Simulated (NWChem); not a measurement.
**Correlation energy of oxalic acid (C2H2O4)**

```xyz
8

O      1.0294    -1.4147    -0.0111
C      0.7587    -0.1163     0.0008
O      1.5725     0.7615     0.0116
C     -0.7587     0.1163     0.0008
O     -1.0294     1.4147    -0.0111
O     -1.5725    -0.7615     0.0116
H      1.9956    -1.4997    -0.0089
H     -1.9956     1.4997    -0.0089
```
Charge 0, spin multiplicity 1.

All runs are NWChem calculations. All single points use one geometry, from PBE0/def2-SVP, a minimum by its harmonic frequencies. It is one conformer; others weren't searched.

Basis set: def2-SVP. Each correlation energy counts from its own Hartree-Fock reference.

The correlated methods keep 6 core orbitals frozen. Coupled-cluster values serve here as a point of comparison, not as the truth.

Problem. Order these methods by the correlation energy they give, lowest first: CR-CCSD(T), SCS-MP2, CR-CCSD[T], CCSD.

Solution. CR-CCSD[T] (-1016.4 mHa), CR-CCSD(T) (-1014.2 mHa), CCSD (-992.3 mHa), SCS-MP2 (-942.0 mHa)
